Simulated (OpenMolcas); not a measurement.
# Au²⁺ among point charges: CASSCF and CASPT2 levels and susceptibility

Aim: the splitting of the states of Au²⁺ in the field of 4 point charges, its lowest levels with spin-orbit coupling and its magnetic susceptibility.

Program: OpenMolcas 26.06. Level of theory: state-averaged CASSCF and CASPT2, spin-orbit coupling by RASSI with atomic mean-field integrals. These are calculated values, not measurements, unless marked.

**1. Starting point**

```
Species                           : Au²⁺ (gold, Z = 79, 77 electrons)
Basis                             : ANO-RCC-VDZP [7s6p4d2f], 59 functions
Scalar Hamiltonian                : DKH2, point nucleus
Inactive shells                   : 1s 2s 2p 3s 3p 3d 4s 4p 4d 4f 5s 5p
Active space                      : 9 electrons in 5 orbitals (5d)
Some configurations of this space : 5d⁹
Orbitals                          : optimised for each spin and parity, averaged over all roots
```

The outer shells:

5d9
```
5d [↑↓][↑↓][↑↓][↑↓][↑ ]
```

The ion sits among 4 point charges of -2 e arranged as a square (D4h), 2.07 Å from the ion.

Each step is its own input file, run in one work folder so that later steps find the files of earlier ones. Labels, J, g values, rates, χT and fits are worked out afterwards by a script from the matrices that RASSI stores. The input lists half of the charges; inversion (Group=XYZ) makes the rest.

**2. Basis and integrals**

The input, a.inp:

```
&GATEWAY
Coord
1

Au 0.0 0.0 0.0
Basis=ANO-RCC-VDZP
Group=XYZ
NoMove
AngMom=0.0 0.0 0.0
AMFI
XField
2 Angstrom 0
2.070000 0.000000 0.000000 -2.000000
0.000000 2.070000 0.000000 -2.000000
&SEWARD
```

Command:

```console
$ OMP_NUM_THREADS=1 MOLCAS_MEM=1689 MOLCAS_PROJECT=a pymolcas a.inp > a.log
```

Standard output:

```text
Basis set label: AU.ANO-RCC...7S6P4D2F.

      Electronic valence basis set:
      ------------------
      Associated Effective Charge  79.000000 au
      Associated Actual Charge     79.000000 au
      Nuclear Model: Point charge

      Shell  nPrim  nBasis  Cartesian Spherical Contaminant
         s      24       7        X
         p      21       6        X
         d      15       4                 X
         f      11       2                 X
                  Relativistic Douglas-Kroll-Hess integrals:
                    - DKH order of Hamiltonian: 2
                    - DKH order of Properties : 0
                  Atomic mean-field integrals
```

**3. CASSCF: doublets of even parity, 5 roots**

The input, a.inp:

```
&RASSCF
FileOrb=start.orb
Symmetry=1
Spin=2
nActEl=9 0 0
Inactive=15 19
Ras2=5 0
CIRoot=5 5 1
SDav=5
CIMx=300
Iter=120 100
PrWF=0.3
OrbListing=Nothing
MaxOrb=0
>>> COPY $Project.JobIph JOB001
```

Command:

```console
$ OMP_NUM_THREADS=1 MOLCAS_MEM=1689 MOLCAS_PROJECT=a pymolcas a.inp > a.log
```

start.orb holds the contracted functions of the basis, ordered by shell, or the orbitals of the step before.

Standard output (excerpt; [...] marks lines left out):

```text
[...]
      Number of active orbitals                  5
[...]
      Spin quantum number                      0.5
[...]
      Active orbitals                            5   0
[...]
      Number of CSFs                             5
      Number of root(s) required                 5
[...]
      Convergence after 10 iterations
[...]
      Natural orbitals and occupation numbers for root  1
      sym 1:   2.000000   1.000000   2.000000   2.000000   2.000000
      Natural orbitals and occupation numbers for root  2
      sym 1:   1.000000   2.000000   2.000000   2.000000   2.000000
      Natural orbitals and occupation numbers for root  3
      sym 1:   2.000000   2.000000   2.000000   1.000000   2.000000
::    RASSCF root number  1 Total energy: -18996.89211115
::    RASSCF root number  2 Total energy: -18996.85387432
::    RASSCF root number  3 Total energy: -18996.79452880
::    RASSCF root number  4 Total energy: -18996.79452880
::    RASSCF root number  5 Total energy: -18996.75756205
```

**4. State interaction with spin-orbit coupling**

The input, a.inp:

```
&RASSI
NrOfJobIphs=1 5
1 2 3 4 5
IphNames
JOB001
EJob
SpinOrbit
DIPRint=1.0
SOCoupling=1000.0
Subsets=2
Property=9
'ANGMOM' 1 'ANGMOM' 2 'ANGMOM' 3 'MLTPL  1' 1 'MLTPL  1' 2 'MLTPL  1' 3
'AMFI' 1 'AMFI' 2 'AMFI' 3
SOProperty=3
'ANGMOM' 1 'ANGMOM' 2 'ANGMOM' 3
```

Command:

```console
$ OMP_NUM_THREADS=1 MOLCAS_MEM=1689 MOLCAS_PROJECT=a pymolcas a.inp > a.log
```

Standard output (excerpt; [...] marks lines left out):

```text
SPIN-FREE ENERGIES:
  (Shifted by EMIN (a.u.) =     -18996.8921111520)
 SF State       Relative EMIN(au)   Rel lowest level(eV)    D:o, cm**(-1)      L_eff
     1             0.0000000000        0.0000000000              0.0000         2.0
     2             0.0382368325        1.0404772176           8392.0147         2.0
     3             0.0975823569        2.6553512055          21416.8518         1.9
     4             0.0975823569        2.6553512055          21416.8518         1.9
     5             0.1345491027        3.6612676014          29530.1147         1.9
     Dipole printing threshold changed to   1.00000000E+00
Eigenvalues of complex Hamiltonian:
   -----------------------------------
  (Shifted by EMIN (a.u.) =     -18996.8921111520)
 SO State       Relative EMIN(au)   Rel lowest level(eV)    D:o, cm**(-1)     J-value
     1            -0.0142660799        0.0000000000              0.0000         1.2
     2            -0.0142660799        0.0000000000              0.0000         1.2
     3             0.0399864612        1.4762868495          11907.0564         1.7
     4             0.0399864612        1.4762868495          11907.0564         1.7
     5             0.0932408616        2.9254129085          23595.0463         2.3
     6             0.0932408616        2.9254129085          23595.0463         2.3
     7             0.0983328438        3.0639728049          24712.6073         1.3
     8             0.0983328438        3.0639728049          24712.6073         1.3
     9             0.1506565623        4.4877737183          36196.3361         1.5
    10             0.1506565623        4.4877737183          36196.3361         1.5
Weights of the five most important spin-orbit-free states for each spin-orbit state.
[...]
```

These steps: 1.9 s of run time, 1 thread of Arm Neoverse V1, shared host.

Spin-free states, with their symmetry labels:

| state | degeneracy | E (cm-1) | free-ion L (%) |
| --- | --- | --- | --- |
| 2B1 | 1 | 0 | D (100) |
| 2B2 | 1 | 8392 | D (100) |
| 2E | 2 | 21417 | D (100) |
| 2A1 | 1 | 29530 | D (100) |

With spin-orbit coupling:

```csv
E (cm-1),Degeneracy,Label,2S+1,g
0.0,2,E3/2,2,1.60 1.60 5.01
11907,2,E3/2,2,1.46 1.74 1.74
23595,2,E1/2,2,0.56 2.64 2.64
24713,2,E3/2,2,0.14 0.14 3.54
36196,2,E1/2,2,0.63 0.63 1.44
```

Principal g values are given for doublets only; a zero marks a field direction without first-order Zeeman splitting.

Powder χT (cm³ K/mol): 0.94 at 2 K, 0.94 at 5 K, 0.94 at 10 K, 0.95 at 20 K, 0.95 at 50 K, 0.95 at 100 K, 0.95 at 150 K, 0.96 at 200 K, 0.96 at 250 K, 0.96 at 300 K.

**5. CASPT2: IPEA 0.25, imaginary shift 0.1 (closed shells correlated: 5s 5p)**

The input, a.inp:

```
>>> COPY JOB001 $Project.JobIph
&CASPT2
Multistate=5 1 2 3 4 5
NoMult
Frozen=14 16
IPEA=0.25
Imaginary=0.1
MaxIter=60
WThr=0.0 0.3 0.05
PrWF=0.5
NoMix
```

Standard output:

```text
Orbital specifications:
      -----------------------

      Symmetry species                           1   2
                                                ag  au
      Frozen orbitals                           14  16
      Inactive orbitals                          1   3
      Active orbitals                            5   0
      Secondary orbitals                         7  13
      Deleted orbitals                           0   0
      Number of basis functions                 27  32
Type of calculation                        SS-CASPT2
      Fock operator                              state-specific
      IPEA shift                                 0.25
      Real shift                                 0.00
      Imaginary shift                            0.10
      The input orbitals will be transformed to quasi-canonical
Reference energy:      -18996.8921111520
      E2 (Non-variational):      -0.3168796915
      Shift correction:          -0.0002245637
      E2 (Variational):          -0.3171042552
      Total energy:          -18997.2092154072
      Residual norm:              0.0000003824
      Reference weight:           0.92823
      Contributions to the CASPT2 correlation energy
      Active & Virtual Only:         -0.2002002236
      One Inactive Excited:          -0.0898340732
      Two Inactive Excited:          -0.0268453947
Reference energy:      -18996.8538743195
      E2 (Non-variational):      -0.3130806681
      Shift correction:          -0.0002212261
      E2 (Variational):          -0.3133018942
      Total energy:          -18997.1671762137
      Residual norm:              0.0000001857
      Reference weight:           0.92923
      Contributions to the CASPT2 correlation energy
      Active & Virtual Only:         -0.1974891938
      One Inactive Excited:          -0.0888994619
      Two Inactive Excited:          -0.0266920124
::    CASPT2 Root  1     Total energy: -18997.20921541
::    CASPT2 Root  2     Total energy: -18997.16717621
::    CASPT2 Root  3     Total energy: -18997.10733421
::    CASPT2 Root  4     Total energy: -18997.10733421
::    CASPT2 Root  5     Total energy: -18997.06352065
```

This run: 0.62 s of run time, 1 thread of Arm Neoverse V1, shared host.

SS-CASPT2: lowest energy less the reference's lowest, -0.3171 hartree; reference weights 0.928 to 0.932.

Spin-free states, with their symmetry labels:

| state | degeneracy | E (cm-1) | free-ion L (%) |
| --- | --- | --- | --- |
| 2B1 | 1 | 0 | D (100) |
| 2B2 | 1 | 9227 | D (100) |
| 2E | 2 | 22360 | D (100) |
| 2A1 | 1 | 31976 | D (100) |

With spin-orbit coupling:

```tsv
E (cm-1)	Degeneracy	Label	2S+1	g
0	2	E3/2	2	1.67 1.67 4.89
12520	2	E3/2	2	1.34 1.82 1.82
24770	2	E1/2	2	0.47 2.43 2.43
25430	2	E3/2	2	0.15 0.15 3.55
38100	2	E1/2	2	0.43 0.43 1.53
```

Powder χT (cm³ K/mol): 0.92 at 2 K, 0.92 at 5 K, 0.92 at 10 K, 0.92 at 20 K, 0.93 at 50 K, 0.93 at 100 K, 0.93 at 150 K, 0.93 at 200 K, 0.94 at 250 K, 0.94 at 300 K.

**6. The methods side by side**

A. CASSCF
B. SS-CASPT2, IPEA 0.25, imaginary shift 0.1 (closed shells correlated: 5s 5p)

| method | ground state | first state of that spin (cm-1) | first gap with spin-orbit (cm-1) | χT at 300 K |
| --- | --- | --- | --- | --- |
| A | 2B1 | 2B2 8392 | 11907.1 | 0.96 |
| B | 2B1 | 2B2 9227 | 12517.3 | 0.94 |

**7. Outcome**

```
                                            quantity                                                                        value
                                              method  SS-CASPT2, IPEA 0.25, imaginary shift 0.1 (closed shells correlated: 5s 5p)
                              spin-free ground state                                              2B1, 1-fold in its orbital part
first state of the same spin within the active space                                                             2B2 at 9230 cm⁻¹
                                        lowest level                                            2-fold E3/2, g = 1.67, 1.67, 4.89
                                          next level                                                                 12517.3 cm⁻¹
                                         χT at 300 K                                                               0.94 cm³ K/mol
                           effective moment at 300 K                                                                      2.74 μB
```

Cost by method:

| method | time of its own steps | time with the reference |
| --- | --- | --- |
| A. CASSCF | 1.9 s | 1.9 s |
| B. SS-CASPT2, IPEA 0.25, imaginary shift 0.1, +5s 5p | 0.62 s | 2.5 s |

Times are of one thread on a shared host.

**Reading.** The spin-free ground state (2B1) comes to 100 % from free-ion D terms and keeps the highest spin of the shell. χT at 300 K is 0.94, against 0.38 cm³ K/mol for the spin alone, so orbital moment adds to it. The field of point charges can differ much from that of real complexes. Point charges carry no covalency, so the field is a model and not that of real ligands.
